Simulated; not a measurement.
# SnPtSe3: a trial structure relaxed, part 3 of 4

The task: take a trial cell of SnPtSe3 to zero force and stress.

DFT PBE, scalar-relativistic, plane waves, PAW. The steps go on from the part before.

### 5 Spin check on a coarse mesh

The input, input.yaml:

```yaml
crystal:
  lattice:
    - [5.9340101773, 0.0, 0.0]
    - [-2.9670050887, 5.1390035599, 0.0]
    - [0.0, 0.0, 5.0886509537]
  atoms:
    - { symbol: Sn, position: [0.0, 0.0, 0.0] }
    - { symbol: Pt, position: [0.0, 0.0, 0.5], spin: 1.0 }
    - { symbol: Se, position: [0.4473209273, 0.0, 0.0] }
    - { symbol: Se, position: [0.0, 0.4473209273, 0.0] }
    - { symbol: Se, position: [0.5526790727, 0.5526790727, 0.0] }
basis:
  ecutwfc: 420
kpoints:
  mp_grid: { grid: [3, 3, 4] }
hamiltonian:
  xc: pbe
scf:
  occupations: { method: gaussian, width: 0.1 }
  lower_state_search: "off"
output:
  forces: true
  stress: true
  eigenvalues: true
  populations: true
magnetization:
  spin_polarized: true
```

The run is started by

```console
$ dft run input.yaml --threads 1 --pin off --max-ram 2560MiB --backend cpu --events-out ev --progress --plain --runs-dir out
```

Output, shortened:

```text
[...]
SCF converged after 15 iterations
Magnetization: -0.0000 μB (40.0000 up, 40.0000 down)
Absolute magnetization: 0.0000 μB (∫|ρ↑−ρ↓|, with the PAW one-centre terms)
Spin contamination: 0.0000 ħ² per cell (⟨S²⟩ above its minimum at these occupations)
[...]
        0.000000       0.578386       0.000000
        0.000000       0.000000       0.150811
  P = ⅓ Tr σ = 0.4359 GPa (4.359 kbar)
--- Band table (eV; the first three rows and the last of 18) ---
[...]
--- Löwdin populations: 5 sites ---
  site symbol       q [e]    m [muB]
     0     Sn     13.5663     0.0000
     1     Pt     17.9937    -0.0000
     2     Se     16.0735     0.0000
     3     Se     16.0735     0.0000
     4     Se     16.0735     0.0000
  spilling = 0.002743 (of n_electrons = 80.000000)
```

Run time: 23 s. Hardware: 1 thread of Intel Xeon Platinum 8259CL at 2.50GHz (Skylake/Cascade Lake), shared host; peak memory 0.5 GiB.

By site:

```
atom  Löwdin electrons
 Sn1             13.57
 Pt2             17.99
 Se3             16.07
 Se4             16.07
 Se5             16.07
```

The Löwdin counts miss 0.22 of the 80 electrons, which the atomic orbitals do not span, so they are no charges.

The same cell is solved with trial moments on Pt. The largest site moment that stays is 0.00 μB and the cell's total 0.00 μB. The workflow keeps spin only above 0.25 μB on a site, so the next run goes without spin.

### 6 Final relaxation

The end of the coarse run is made exact in the group found at a tolerance of 0.06 Å and reduced to its primitive cell.

The input, input.yaml:

```yaml
crystal:
  lattice:
    - [5.9340101773, 0.0, 0.0]
    - [-2.9670050887, 5.1390035599, 0.0]
    - [0.0, 0.0, 5.0886509537]
  atoms:
    - { symbol: Sn, position: [0.0, 0.0, 0.0] }
    - { symbol: Pt, position: [0.0, 0.0, 0.5] }
    - { symbol: Se, position: [0.4473209273, 0.0, 0.0] }
    - { symbol: Se, position: [0.0, 0.4473209273, 0.0] }
    - { symbol: Se, position: [0.5526790727, 0.5526790727, 0.0] }
basis:
  ecutwfc: 420
kpoints:
  mp_grid: { grid: [6, 6, 8] }
hamiltonian:
  xc: pbe
scf:
  occupations: { method: gaussian, width: 0.1 }
output:
  forces: true
  stress: true
  eigenvalues: true
  write_density: true
  write_potential: true
  elf: true
  volumetric_format: npy
relax:
  adjacent_minimum: "off"
  f_tol: 0.01
  max_steps: 80
  cell: { stress_tol: 0.05 }
```

The run is started by

```console
$ dft run input.yaml --threads 1 --pin off --max-ram 2560MiB --backend cpu --events-out ev --progress --plain --runs-dir out
```

Output:

```text
Warning: RAYON_NUM_THREADS=1 ignored (pool sized by the plan → 1); use --threads N
Engine: dft, x86_64-unknown-linux-gnu
Pseudopotentials: kind: paw
Pseudopotential: Sn, paw, valence charge 14, recommended cutoff 420 eV (normal), Sn.paw
Pseudopotential: Pt, paw, valence charge 18, recommended cutoff 420 eV (normal), Pt.paw
Pseudopotential: Se, paw, valence charge 16, recommended cutoff 420 eV (normal), Se.paw
Functional definition: PBE
  parameter kappa = 0.804
  parameter beta = 0.06672455060314922
  exchange = pbe_x(kappa = kappa, mu = beta*pi^2/3)
  correlation = pbe_c(beta = beta)
Crystal: 5 atoms, lattice volume = 155.178 Å³
Basis set: ecut = 420 eV, 3029 PW (Γ), exchange–correlation on 80×80×72 points (8 copies of the dense FFT grid, shifted against one another)
Bands: 48, of which v1, the nominal top of the filled ones, is band 40 counted from 1 (39 counted from 0)
Symmetry: 12 space group operations
Space group: P-62m (ITA 189), of the structure as read, at distance tolerance 5.4e-5 Å
k-points: 35 of 288 (time reversal used)
Non-local potential: Sn, projectors of the file, l = 0: 2, l = 1: 2, l = 2: 2, l = 3: 2
Non-local potential: Pt, projectors of the file, l = 0: 3, l = 1: 2, l = 2: 2, l = 3: 1
Non-local potential: Se, projectors of the file, l = 0: 2, l = 1: 2, l = 2: 3, l = 3: 1
PAW form: soft (Blöchl's): semilocal exchange-correlation on the pseudo side does not see the compensation charge
PAW one-centre angular grid: Sn, 590 points (default); XC on 64 Gauss nodes
PAW one-centre angular grid: Pt, 590 points (default); XC on 64 Gauss nodes
PAW one-centre angular grid: Se, 590 points (default); XC on 64 Gauss nodes
Initial density: superposition of atomic densities (neutral atoms: chi_scale 0, normalization atom), corrected by the library's trained network
Initial wavefunctions: pseudopotential atomic-orbital guess
Functional: x = pbe(κ = 0.804, μ = 0.2195149727645171), c = pbe(β = 0.06672455060314922)
SCF iter   1: F=—  HF=-34951.315908 eV  |F-HF|=—  |Δ(HF+E_count)|=         —  Δρ=9.23e-3  dr2=3.47e-1  ethr=1.77e-3  ⟨swp⟩=7.8  Hψ=6509  notcnv=0  defer=4
preconditioner: auto → LDOS  [metal: Δε(μ)=0.056 eV  Ē_g=11.916 eV  σ=0.100 eV  W_gap=0.30  n_scr=26 (ndim 8)  ℏωp=19.3 eV  f_vac=0.204  D(μ)=2.79/eV (n_scr^D=20)  β→1.0]
SCF iter   2: F=—  HF=-34951.310700 eV  |F-HF|=—  |Δ(HF+E_count)|=   5.21e-3  Δρ=1.17e-2  dr2=3.38e-1  ethr=4.34e-4  ⟨swp⟩=2.1  Hψ=3535  notcnv=0  defer=66
SCF iter   3: F=—  HF=-34951.267851 eV  |F-HF|=—  |Δ(HF+E_count)|=   4.28e-2  Δρ=1.75e-3  dr2=4.11e-3  ethr=4.22e-4  ⟨swp⟩=2.0  Hψ=2137  notcnv=0  defer=66
SCF iter   4: F=—  HF=-34951.268107 eV  |F-HF|=—  |Δ(HF+E_count)|=   2.56e-4  Δρ=2.48e-4  dr2=7.37e-5  ethr=5.14e-6  ⟨swp⟩=2.0  Hψ=3204  notcnv=0  defer=65
SCF iter   5: F=—  HF=-34951.268141 eV  |F-HF|=—  |Δ(HF+E_count)|=   3.37e-5  Δρ=6.85e-5  dr2=5.10e-6  ethr=9.22e-8  ⟨swp⟩=3.0  Hψ=3005  notcnv=0  defer=65
SCF iter   6: F=—  HF=-34951.268146 eV  |F-HF|=—  |Δ(HF+E_count)|=   4.81e-6  Δρ=2.36e-5  dr2=2.28e-6  ethr=6.38e-9  ⟨swp⟩=2.0  Hψ=2199  notcnv=0  defer=65
SCF iter   7: F=—  HF=-34951.268146 eV  |F-HF|=—  |Δ(HF+E_count)|=   1.35e-7  Δρ=1.01e-5  dr2=4.10e-7  ethr=2.85e-9  ⟨swp⟩=1.1  Hψ=1618  notcnv=0  defer=65
SCF iter   8: F=-34951.268146 eV  HF=-34951.268146 eV  |F-HF|=3.17e-8  |Δ(HF+E_count)|=   9.30e-9  Δρ=2.76e-6  dr2=3.32e-8  ethr=1.25e-10  ⟨swp⟩=13.8  Hψ=11581  notcnv=0
SCF 1 converged in 8 iterations: F = -34951.268146 eV  dr2 = 3.32e-8
relax step   1: F+E_penalty+E_count = -34951.26814563 eV  Δ(F+E_penalty+E_count) = +0.000e0 eV  max|allowed force component| = 2.186e-2 eV/Å  Δτ_max = 0.0000 Å  P = +0.143 GPa  Ω = 155.178 Å³  (8 SCF iters, dr2 threshold 1.00e-7 eV, accepted)
Crystal: 5 atoms, lattice volume = 156.151 Å³
Basis set: ecut = 420 eV, 3053 PW (Γ), exchange–correlation on 80×80×72 points (8 copies of the dense FFT grid, shifted against one another)
Initial density: handed on by an earlier stage of this run
Initial wavefunctions: those handed on with the density
iter 1 solved again at ethr=1.94e-6 eV; its pass at ethr=3.10e-3 eV (dr2=1.55e-3 eV) is discarded
SCF iter   1: F=—  HF=-34951.268761 eV  |F-HF|=—  |Δ(HF+E_count)|=         —  Δρ=5.36e-4  dr2=1.35e-3  ethr=1.94e-6  ⟨swp⟩=2.0  Hψ=7309  notcnv=0
preconditioner: auto → LDOS  [metal: Δε(μ)=0.006 eV  Ē_g=7.799 eV  σ=0.100 eV  W_gap=0.04  n_scr=26 (ndim 8)  ℏωp=16.8 eV  f_vac=0.205  D(μ)=2.81/eV (n_scr^D=20)  β→1.0]
SCF iter   2: F=—  HF=-34951.268602 eV  |F-HF|=—  |Δ(HF+E_count)|=   1.59e-4  Δρ=2.78e-4  dr2=2.32e-4  ethr=1.68e-6  ⟨swp⟩=2.0  Hψ=2126  notcnv=0
SCF iter   3: F=—  HF=-34951.268556 eV  |F-HF|=—  |Δ(HF+E_count)|=   4.62e-5  Δρ=9.66e-5  dr2=3.86e-5  ethr=2.89e-7  ⟨swp⟩=2.0  Hψ=2188  notcnv=0
SCF iter   4: F=—  HF=-34951.268545 eV  |F-HF|=—  |Δ(HF+E_count)|=   1.07e-5  Δρ=3.05e-5  dr2=1.89e-6  ethr=4.82e-8  ⟨swp⟩=2.0  Hψ=1894  notcnv=0
SCF iter   5: F=—  HF=-34951.268545 eV  |F-HF|=—  |Δ(HF+E_count)|=   4.09e-7  Δρ=8.41e-6  dr2=2.86e-7  ethr=2.36e-9  ⟨swp⟩=2.0  Hψ=3061  notcnv=0
SCF iter   6: F=-34951.268545 eV  HF=-34951.268545 eV  |F-HF|=3.26e-9  |Δ(HF+E_count)|=   1.07e-8  Δρ=1.83e-6  dr2=9.45e-9  ethr=1.57e-10  ⟨swp⟩=8.7  Hψ=9999  notcnv=0
SCF 2 converged in 6 iterations: F = -34951.268545 eV  dr2 = 9.45e-9
relax step   2: F+E_penalty+E_count = -34951.26854490 eV  Δ(F+E_penalty+E_count) = -3.993e-4 eV  max|allowed force component| = 6.136e-3 eV/Å  Δτ_max = 0.0077 Å  P = -0.060 GPa  Ω = 156.151 Å³  energy of the carried Pulay correction = -1.819e-4 eV  (6 SCF iters, dr2 threshold 1.26e-7 eV, accepted)
Crystal: 5 atoms, lattice volume = 155.946 Å³
iter 1 solved again at ethr=6.02e-8 eV; its pass at ethr=3.10e-3 eV (dr2=4.81e-5 eV) is discarded
SCF iter   1: F=—  HF=-34951.268635 eV  |F-HF|=—  |Δ(HF+E_count)|=         —  Δρ=9.40e-5  dr2=3.71e-5  ethr=6.02e-8  ⟨swp⟩=2.4  Hψ=7129  notcnv=0
preconditioner: auto → LDOS  [metal: Δε(μ)=0.009 eV  Ē_g=7.807 eV  σ=0.100 eV  W_gap=0.05  n_scr=26 (ndim 8)  ℏωp=16.8 eV  f_vac=0.204  D(μ)=2.80/eV (n_scr^D=20)  β→1.0]
SCF iter   2: F=—  HF=-34951.268628 eV  |F-HF|=—  |Δ(HF+E_count)|=   6.90e-6  Δρ=5.51e-5  dr2=8.67e-6  ethr=4.64e-8  ⟨swp⟩=2.0  Hψ=2137  notcnv=0
SCF iter   3: F=—  HF=-34951.268624 eV  |F-HF|=—  |Δ(HF+E_count)|=   4.07e-6  Δρ=2.74e-5  dr2=2.31e-6  ethr=1.08e-8  ⟨swp⟩=2.0  Hψ=3031  notcnv=0
SCF iter   4: F=—  HF=-34951.268624 eV  |F-HF|=—  |Δ(HF+E_count)|=   2.92e-7  Δρ=5.40e-6  dr2=1.36e-7  ethr=2.89e-9  ⟨swp⟩=2.0  Hψ=1925  notcnv=0
SCF iter   5: F=-34951.268624 eV  HF=-34951.268624 eV  |F-HF|=6.78e-9  |Δ(HF+E_count)|=   1.39e-8  Δρ=1.65e-6  dr2=8.93e-9  ethr=2.67e-11  ⟨swp⟩=8.2  Hψ=9908  notcnv=0
SCF 3 converged in 5 iterations: F = -34951.268624 eV  dr2 = 8.93e-9
relax step   3: F+E_penalty+E_count = -34951.26862378 eV  Δ(F+E_penalty+E_count) = -7.888e-5 eV  max|allowed force component| = 3.995e-3 eV/Å  Δτ_max = 0.0013 Å  P = +0.016 GPa  Ω = 155.946 Å³  energy of the carried Pulay correction = -1.436e-4 eV  (5 SCF iters, dr2 threshold 2.14e-8 eV, accepted)
Initial wavefunctions: pseudopotential atomic-orbital guess (no wavefunctions were taken with the density)
iter 1 solved again at ethr=8.95e-8 eV; its pass at ethr=3.10e-3 eV (dr2=7.16e-5 eV) is discarded
SCF iter   1: F=—  HF=-34951.265732 eV  |F-HF|=—  |Δ(HF+E_count)|=         —  Δρ=1.82e-4  dr2=1.38e-6  ethr=8.95e-8  ⟨swp⟩=4.0  Hψ=10846  notcnv=0
preconditioner: auto → LDOS  [metal: Δε(μ)=0.005 eV  Ē_g=7.806 eV  σ=0.100 eV  W_gap=0.03  n_scr=26 (ndim 8)  ℏωp=16.8 eV  f_vac=0.204  D(μ)=2.80/eV (n_scr^D=20)  β→1.0]
SCF iter   2: F=—  HF=-34951.268773 eV  |F-HF|=—  |Δ(HF+E_count)|=   3.04e-3  Δρ=1.43e-5  dr2=5.47e-7  ethr=1.72e-9  ⟨swp⟩=2.8  Hψ=2545  notcnv=0
SCF iter   3: F=—  HF=-34951.268772 eV  |F-HF|=—  |Δ(HF+E_count)|=   1.29e-6  Δρ=1.18e-5  dr2=3.19e-7  ethr=6.84e-10  ⟨swp⟩=2.0  Hψ=3060  notcnv=0
SCF iter   4: F=—  HF=-34951.268773 eV  |F-HF|=—  |Δ(HF+E_count)|=   1.28e-6  Δρ=1.70e-6  dr2=8.21e-9  ethr=3.99e-10  ⟨swp⟩=2.0  Hψ=1997  notcnv=0
SCF iter   5: F=—  HF=-34951.268773 eV  |F-HF|=—  |Δ(HF+E_count)|=   6.39e-8  Δρ=4.08e-7  dr2=5.66e-10  ethr=1.03e-11  ⟨swp⟩=2.0  Hψ=2064  notcnv=0
SCF iter   6: F=—  HF=-34951.268773 eV  |F-HF|=—  |Δ(HF+E_count)|=   1.44e-9  Δρ=1.75e-7  dr2=8.11e-11  ethr=1.00e-12  ⟨swp⟩=2.0  Hψ=2283  notcnv=0
SCF iter   7: F=-34951.268773 eV  HF=-34951.268773 eV  |F-HF|=7.28e-12  |Δ(HF+E_count)|=  1.46e-11  Δρ=5.91e-8  dr2=8.18e-12  ethr=1.00e-12  ⟨swp⟩=6.5  Hψ=7732  notcnv=0
SCF 4 converged in 7 iterations: F = -34951.268773 eV  dr2 = 8.18e-12
relax step   4: F+E_penalty+E_count = -34951.26877346 eV  Δ(F+E_penalty+E_count) = -1.497e-4 eV  max|allowed force component| = 3.969e-3 eV/Å  Δτ_max = 0.0000 Å  P = +0.016 GPa  Ω = 155.946 Å³  stress off target by 2.19e-2 GPa  SCF on the basis re-selected at this cell (its energy is not comparable with the rows above)  (7 SCF iters)
basis re-selected at this cell: Δ(F+E_penalty+E_count) = -1.497e-4 eV, ΔP = -0.000 GPa vs the last step (what re-selecting the basis moved, of the pressure what is left beyond the Pulay correction that the steps carried, after the strain that the cell walked since its last selection, with what the two solves' SCF thresholds leave and, on support functions, any second-order correction that the steps lacked; it is no measure of the basis error at this ecutwfc). This SCF's stress stands 2.19e-2 GPa from its target on what of the cell is left free (relax.cell.stress_tol is 5.00e-2 GPa) and its largest allowed force component is 3.97e-3 eV/Å (relax.f_tol is 1.00e-2 eV/Å): within both
SCF converged after 7 iterations
Free energy (F): -34951.268773 eV
Harris-Foulkes:  -34951.268773 eV  (|F-HF|=7.28e-12)
Internal energy: -34951.254777 eV  (E = F + TS)
E sigma→0 (E₀):  -34951.261775 eV
Entropy (-TS):   -0.013997 eV (-2.799 meV/atom)
Fermi energy:    6.337683 eV
--- Per-component energies (eV) ---
  E_band       = -1789.859187
  E_kinetic    = 1176.717814
  E_local      = -12626.866892  (includes V_loc(G=0)·N_el)
  E_nonlocal   = -1612.235398
  E_hartree    = 5977.083787
  E_xc         = -950.786651
  E_vxc        = -684.967997  (∫ρ·V_xc dr)
  E_paw        = -19329.977774  (= ΣΔE_a)
  E_vpaw       = 3.327097  (= ΣTr[D̂ρ^β])
  E_aug_tail   = -0.001565  (compensation charges beyond the density's cutoff)
  E_ewald      = -7585.188097
  E_smearing   = -0.013997  (= −TS)
  E_closure    = -0.000000  (closes the sum)
  Σ components = -34951.268773   (vs F -34951.268773, Δ=0.00e0)
--- Forces (eV/Å), atoms counted from 1 ---
  atom   1  Sn    -0.00000000     0.00000000     0.00000000
  atom   2  Pt    -0.00000000    -0.00000000     0.00000000
  atom   3  Se     0.00396907     0.00000000     0.00000000
  atom   4  Se    -0.00198453     0.00343731     0.00000000
  atom   5  Se    -0.00198453    -0.00343731     0.00000000
  max |Σ_I F_I| component: 3.17e-17 eV/Å
--- Stress (GPa, compression-positive) ---
        0.021893       0.000000       0.000000
        0.000000       0.021893       0.000000
        0.000000       0.000000       0.003065
  P = ⅓ Tr σ = 0.0156 GPa (0.156 kbar)
--- Band table (eV; the first three rows and the last of 35) ---
  k-point 0: bands = ["-90.1122", "-44.8347", "-44.2361", "-44.2361", "-41.7874", "-41.7847", "-41.7847", "-41.7800", "-41.7800", "-41.7737", "-41.6446", "-41.6416", "-41.6416", "-41.6037", "-41.6037", "-41.6025", "-41.5734", "-41.5693", "-41.5693", "-15.2979", "-15.2925", "-15.2925", "-15.1680", "-15.1680", "-7.9531", "-5.5630", "-5.5630", "-1.1256", "1.1405", "1.1405", "1.1509", "3.1588", "4.6322", "4.6322", "5.1693", "5.5219", "5.5219", "5.8587", "5.8587", "6.4998", "7.5305", "7.9296", "7.9296", "8.9018", "11.5149", "11.5149", "13.3274", "13.4862"]
  k-point 1: bands = ["-90.1122", "-44.8351", "-44.2361", "-44.2361", "-41.7874", "-41.7847", "-41.7847", "-41.7800", "-41.7800", "-41.7737", "-41.6446", "-41.6416", "-41.6416", "-41.6037", "-41.6037", "-41.6025", "-41.5734", "-41.5693", "-41.5693", "-15.2925", "-15.2925", "-15.2892", "-15.1672", "-15.1672", "-7.9453", "-5.5613", "-5.5613", "-1.0357", "1.1228", "1.1228", "1.1550", "2.9422", "4.6737", "4.6737", "4.9533", "5.4025", "5.4025", "5.9437", "5.9437", "6.3221", "7.4160", "7.9375", "7.9375", "9.6648", "11.3255", "11.3255", "13.1636", "13.2475"]
  k-point 2: bands = ["-90.1122", "-44.8362", "-44.2361", "-44.2361", "-41.7874", "-41.7847", "-41.7847", "-41.7800", "-41.7800", "-41.7737", "-41.6446", "-41.6416", "-41.6416", "-41.6037", "-41.6037", "-41.6025", "-41.5734", "-41.5693", "-41.5693", "-15.2925", "-15.2925", "-15.2679", "-15.1652", "-15.1652", "-7.9263", "-5.5572", "-5.5572", "-0.7726", "1.0811", "1.0811", "1.1650", "2.4024", "4.2923", "4.7754", "4.7754", "5.2116", "5.2116", "6.0519", "6.0519", "6.3724", "7.3758", "7.9585", "7.9585", "10.8854", "10.8854", "10.9876", "12.6404", "13.0423"]
  k-point 34: bands = ["-90.1122", "-44.8377", "-44.2361", "-44.2361", "-41.7862", "-41.7862", "-41.7827", "-41.7821", "-41.7767", "-41.7767", "-41.6431", "-41.6431", "-41.6416", "-41.6037", "-41.6031", "-41.6031", "-41.5714", "-41.5714", "-41.5694", "-15.2908", "-15.2908", "-15.2353", "-15.1626", "-15.1626", "-6.8380", "-6.8380", "-6.0314", "-1.0286", "1.7404", "2.3483", "2.3483", "4.0077", "4.0077", "4.2898", "4.2898", "4.6979", "5.5986", "5.5986", "5.6617", "5.6617", "6.4288", "6.6287", "6.6962", "10.1742", "10.1742", "11.7090", "11.7090", "13.9316"]
--- Relaxed structure (3 steps of the walk, 3 accepted, 1 SCFs on fresh bases) ---
  F+E_penalty+E_count = -34951.26877346 eV   max|allowed force component| = 3.969e-3 eV/Å   (the final SCF, on the basis selected at the relaxed cell)
  cell:  # Å, volume = 155.9458 Å³
    - [5.943549200666787, 2.891399831078724e-11, 0.0]
    - [-2.971774600358434, 5.147264596405675, 0.0]
    - [0.0, 0.0, 5.097431593074454]
  atoms:
    - { symbol: Sn, position: [5.568121118617635e-20, 6.751205582020008e-20, 0.0] }
    - { symbol: Pt, position: [5.568121118617626e-20, 6.751205582020019e-20, 0.49999999999999994] }
    - { symbol: Se, position: [0.44580477629815213, 6.000715555083128e-20, 0.0] }
    - { symbol: Se, position: [-5.551115123125783e-17, 0.445804776298152, 0.0] }
    - { symbol: Se, position: [0.5541952237018479, 0.5541952237018478, 0.0] }
```

It took 92 s on 1 thread of Intel Xeon Platinum 8259CL at 2.50GHz (Skylake/Cascade Lake), shared host; peak memory 0.58 GiB.

Relaxation path:

| step | energy from step 1 (eV/cell) | largest force component (eV/Å) | pressure (GPa) | volume (Å³) |
| --- | --- | --- | --- | --- |
| 1 | 0.0000 | 0.0219 | 0.14 | 155.18 |
| 2 | -0.0004 | 0.0061 | -0.06 | 156.15 |
| 3 | -0.0005 | 0.0040 | 0.02 | 155.95 |
| 4 | -0.0006 | 0.0040 | 0.02 | 155.95 |

Step 1 is the start. Step 4 repeats the geometry before it on a plane-wave basis chosen anew for that cell, so its energy need not be comparable with the rows above.

|  | before | after | change |
| --- | --- | --- | --- |
| a (Å) | 5.934 | 5.944 | +0.2 % |
| b (Å) | 5.934 | 5.944 | +0.2 % |
| c (Å) | 5.089 | 5.097 | +0.2 % |
| volume (Å³/atom) | 31.04 | 31.19 | +0.5 % |
| shortest distance (Å) | 2.544 | 2.549 | +0.2 % |
| space group (0.01 Å) | P-62m | P-62m | same |

The run keeps the 12 symmetry operations of the start, so it could not have lowered the symmetry.

Density in a lattice plane of the grid's cell (edges 5.94 and 5.10 Å, at 0.000 of the third edge), which holds Sn and Pt and Se.

Ten even steps from '0' (0.01 e/Å³) to '9' (40.23 e/Å³):
```
220000000145200000000002
000000000000000000000000
000000000000000000000000
000000000000000000000000
000000000000000000000000
000000000000000000000000
110000000000000000000001
221000000000000000000012
221000000000000000000012
221000000000000000000012
110000000000000000000001
000000000000000000000000
000000000000000000000000
000000000000000000000000
000000000000000000000000
000000000000000000000000
220000000145200000000002
431000000289410000000013
```
Columns run along the first of these edges and rows up along the second, over one cell in 24 and 18 even steps from the bottom left corner. Atoms in the plane (fractional): Sn at (0.00, 0.00), Pt at (0.00, 0.50), Se at (0.45, 0.00).

ELF in the same plane.

Ten even steps from ' ' (0.00) to '@' (0.87):
```
    ..::--==**%%%%**====**%%%%##==....::----..  
....::----==**%%@@@@%%%%@@@@@@##--....::::--::..
------------++##%%@@@@@@@@@@%%**::....::--------
======----::--++##@@@@@@@@@@##==..  ..::--======
--------::....::==##%%%%%%##==..    ..::--------
======--::::......--++++++--..      ..::----====
******==--::..      ......        ..::----==****
######++--::::..                  ..::--==++####
######**==::::..                  ..::--==**####
######++--::::..                  ..::--==++####
******==--::..      ......        ..::----==****
======--::::......--++++++--..      ..::----====
--------::....::==##%%%%%%##==..    ..::--------
======----::--++##@@@@@@@@@@##==..  ..::--======
------------++##%%@@@@@@@@@@%%**::....::--------
....::----==**%%@@@@%%%%@@@@@@##--....::::--::..
    ..::--==**%%%%**====**%%%%##==....::----..  
      ::--==##%%%%++::..==##%%##==....::--::    
```
Columns run along the first of these edges and rows up along the second, over one cell in 24 and 18 even steps from the bottom left corner. Atoms in the plane (fractional): Sn at (0.00, 0.00), Pt at (0.00, 0.50), Se at (0.45, 0.00).

Both are smooth fields of the valence electrons: close to the nuclei they are not physical.

Maxima of ELF outside the ion cores: 0.87 beside Se, off the lines to its neighbours, 1.0 Å from Se.

(Part 3 of 4 ends here.)
